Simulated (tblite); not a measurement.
**BSbH4S (SMILES S[BH][SbH2]) at GFN1-xTB**

Aim: a structure relaxation of BSbH4S. The job is set up through a Python script.

Program for the calculation: tblite 0.8.0.

17 further runs of the same task are left out: 17 set aside as unsound or not needed.

### Step 1. The system as given

BSbH4S has 7 atoms, charge 0, and is taken as a singlet. As SMILES, `S[BH][SbH2]`. Geometry: a GFN2-xTB relaxation, a rough one for these elements and not checked as a minimum. This is one conformer, not always the lowest. The run starts from this shape.

Bond lengths: S1–B2 1.750 Å, B2–Sb3 2.228 Å, S1–H4 1.333 Å, B2–H5 1.165 Å, Sb3–H6 1.692 Å, Sb3–H7 1.691 Å. Angles: S1–B2–Sb3 117.6°, S1–B2–H5 119.6°, Sb3–B2–H5 122.8°, B2–S1–H4 100.6°, B2–Sb3–H6 91.8°, B2–Sb3–H7 91.5°, H6–Sb3–H7 87.8°.

### Step 2. A geometry optimisation at GFN1-xTB

The input, input.xyz:

```xyz
7

S     -1.602270    -1.096980    -0.764120
B     -0.324230     0.023870    -0.346920
Sb     0.933140    -0.457270     1.428010
H     -2.113900    -0.497800    -1.839590
H     -0.163830     0.979820    -0.993500
H      0.919640     1.155170     1.940620
H      2.351440    -0.106810     0.575500
```

The input, job.py:

```python
"""GFN1-xTB geometry optimisation"""
import json
import numpy as np
from tblite.interface import Calculator
from tblite.interface import symbols_to_numbers
from scipy.optimize import minimize

symbols = list(map(str, np.loadtxt("input.xyz", skiprows=2, usecols=0, dtype=str, ndmin=1)))
numbers = np.array(symbols_to_numbers(symbols))
positions = np.loadtxt("input.xyz", skiprows=2, usecols=(1, 2, 3), ndmin=2) / 0.5291772

calculator = Calculator("GFN1-xTB", numbers, positions, charge=0, uhf=0)
calculator.set("verbosity", 0)
calculator.set("accuracy", 0.01)
last, frames, energies, grads = [None], [], [], []

def fun(x):
    calculator.update(x.reshape(-1, 3))
    last[0] = calculator.singlepoint(last[0])
    return float(last[0].get('energy')), last[0].get('gradient').ravel()

def show(x):
    e, g = fun(x)
    frames.append(x.reshape(-1, 3).tolist())
    energies.append(e)
    grads.append(g.reshape(-1, 3).tolist())
    print(f"{len(energies) - 1:4d} {e:16.9f} {np.abs(g).max():12.3e} {np.linalg.norm(g):12.3e}")

print("step      energy/Eh       max grad     grad norm")
show(positions.ravel())
opt = minimize(fun, positions.ravel(), jac=True, method="BFGS", callback=show, options={"gtol": 3e-05, "maxiter": 500})
print("converged:", opt.success, "-", opt.message)
fun(opt.x)
result = last[0]
final = opt.x.reshape(-1, 3)
print("final geometry (angstrom)")
for s, p in zip(symbols, final * 0.529177210903):
    print(f"{s:<2} {p[0]:12.6f} {p[1]:12.6f} {p[2]:12.6f}")
print(f"total energy: {result.get('energy') * 27.211386:.8f} eV")
eps = np.atleast_2d(result.get("orbital-energies")) * 27.211386
occ = np.atleast_2d(result.get("orbital-occupations"))
filled = occ.sum(axis=0) if eps.shape[0] == 1 else occ[0]
homo = np.nonzero(filled > 0.5)[0].max()
print(f"HOMO {eps[0, homo]:.4f} eV")
if homo + 1 < eps.shape[1]:
    print(f"LUMO {eps[0, homo + 1]:.4f} eV, gap {eps[0, homo + 1] - eps[0, homo]:.4f} eV")
mu = result.get("dipole") * 2.541746
print(f"Dipole moment: {np.linalg.norm(mu):.4f} D, components " + " ".join(f"{c:.4f}" for c in mu))
q = result.get("charges")
print("Charges:", " ".join(f"{s}{i + 1}={c:+.4f}" for i, (s, c) in enumerate(zip(symbols, q))))
out = {k: np.asarray(result.get(k)).tolist() for k in ("energy", "gradient", "charges", "dipole", "orbital-energies", "orbital-occupations")}
out.update(symbols=symbols, positions=(positions * 0.529177210903).tolist(), final=final.tolist(), frames=frames, step_energies=energies, grads=grads, success=bool(opt.success))
json.dump(out, open("results.json", "w"))
```

Launch:

```
$ python job.py
```

Log:

```text
step      energy/Eh       max grad     grad norm
   0     -9.776949276    1.239e-02    2.191e-02
   1     -9.777345398    8.045e-03    1.473e-02
   2     -9.777741777    3.512e-03    7.118e-03
   3     -9.777802925    3.385e-03    6.213e-03
   4     -9.777882118    2.270e-03    5.031e-03
   5     -9.777924494    2.142e-03    4.990e-03
   6     -9.777981462    3.173e-03    5.699e-03
   7     -9.778044068    3.465e-03    6.282e-03
   8     -9.778118508    3.398e-03    6.127e-03
   9     -9.778183547    2.764e-03    5.572e-03
  10     -9.778239392    2.647e-03    5.541e-03
  11     -9.778296926    3.962e-03    5.863e-03
  12     -9.778360990    4.007e-03    5.840e-03
  13     -9.778416723    2.525e-03    5.151e-03
  14     -9.778457308    2.114e-03    4.320e-03
  15     -9.778486924    1.503e-03    3.702e-03
  16     -9.778509363    1.455e-03    3.361e-03
  17     -9.778529492    1.583e-03    3.371e-03
  18     -9.778552703    1.497e-03    3.748e-03
  19     -9.778581895    1.873e-03    4.204e-03
  20     -9.778613557    1.750e-03    4.060e-03
  21     -9.778637043    1.432e-03    2.892e-03
  22     -9.778647655    6.416e-04    1.527e-03
  23     -9.778650676    4.517e-04    1.063e-03
  24     -9.778652505    4.368e-04    1.042e-03
  25     -9.778655240    5.074e-04    1.241e-03
  26     -9.778658657    7.527e-04    1.419e-03
  27     -9.778662359    7.350e-04    1.273e-03
  28     -9.778664727    4.137e-04    7.765e-04
  29     -9.778665590    1.536e-04    3.750e-04
  30     -9.778665806    1.248e-04    2.786e-04
  31     -9.778665928    1.187e-04    2.751e-04
  32     -9.778666124    1.176e-04    3.065e-04
  33     -9.778666421    1.381e-04    3.424e-04
  34     -9.778666716    1.565e-04    2.874e-04
  35     -9.778666847    1.022e-04    1.541e-04
  36     -9.778666882    4.318e-05    8.605e-05
  37     -9.778666892    3.894e-05    7.868e-05
  38     -9.778666908    4.389e-05    7.926e-05
  39     -9.778666925    3.474e-05    7.201e-05
  40     -9.778666936    2.330e-05    4.543e-05
converged: True - Optimization terminated successfully.
final geometry (angstrom)
S     -1.532206    -1.071127    -0.708804
B     -0.286699     0.132382    -0.401502
Sb     0.883085    -0.491131     1.401037
H     -2.150903    -0.605526    -1.784217
H     -0.185512     1.088038    -1.116178
H      0.918012     1.102772     1.992741
H      2.354213    -0.155409     0.616924
total energy: -266.09108057 eV
HOMO -10.6092 eV
LUMO -7.0603 eV, gap 3.5489 eV
Dipole moment: 2.4382 D, components -1.8588 -1.4412 -0.6424
Charges: S1=-0.1678 B2=+0.1253 Sb3=+0.1718 H4=+0.1322 H5=-0.0851 H6=-0.0886 H7=-0.0878
```

Run time: 0.86 s. Hardware: 1 thread of Intel Xeon at 2.70GHz, shared host.

Steps, from the record of the run:

```csv
step,energy from the first frame kept (eV),largest force (eV/Å)
0,0.0000,0.8317
2,-0.0216,0.2188
4,-0.0254,0.1511
6,-0.0281,0.2022
8,-0.0318,0.2334
10,-0.0351,0.1637
12,-0.0384,0.2514
14,-0.0410,0.1449
16,-0.0425,0.0972
18,-0.0436,0.1061
20,-0.0453,0.1135
22,-0.0462,0.0444
24,-0.0463,0.0267
26,-0.0465,0.0455
28,-0.0467,0.0281
30,-0.0467,0.0077
32,-0.0467,0.0082
34,-0.0467,0.0085
36,-0.0467,0.0032
38,-0.0467,0.0026
40,-0.0467,0.0014
```

After the run. Bond lengths: S1–B2 1.759 Å, B2–Sb3 2.237 Å, S1–H4 1.325 Å, B2–H5 1.198 Å, Sb3–H6 1.701 Å, Sb3–H7 1.701 Å. Angles: S1–B2–Sb3 108.7°, S1–B2–H5 120.1°, Sb3–B2–H5 131.2°, B2–S1–H4 103.4°, B2–Sb3–H6 91.7°, B2–Sb3–H7 91.5°, H6–Sb3–H7 87.6°.

### Step 3. Results

At GFN1-xTB:

```
               quantity        value
total energy at the end  -9.77867 Eh
          dipole moment       2.44 D
            HOMO energy    -10.61 eV
            LUMO energy     -7.06 eV
          HOMO–LUMO gap      3.55 eV
```

In words: At the final geometry: Bond lengths: S1–B2 1.759 Å, B2–Sb3 2.237 Å, S1–H4 1.325 Å, B2–H5 1.198 Å, Sb3–H6 1.701 Å, Sb3–H7 1.701 Å. Angles: S1–B2–Sb3 108.7°, S1–B2–H5 120.1°, Sb3–B2–H5 131.2°, B2–S1–H4 103.4°, B2–Sb3–H6 91.7°, B2–Sb3–H7 91.5°, H6–Sb3–H7 87.6°. The optimisation took 40 steps and changed the energy by -0.047 eV.
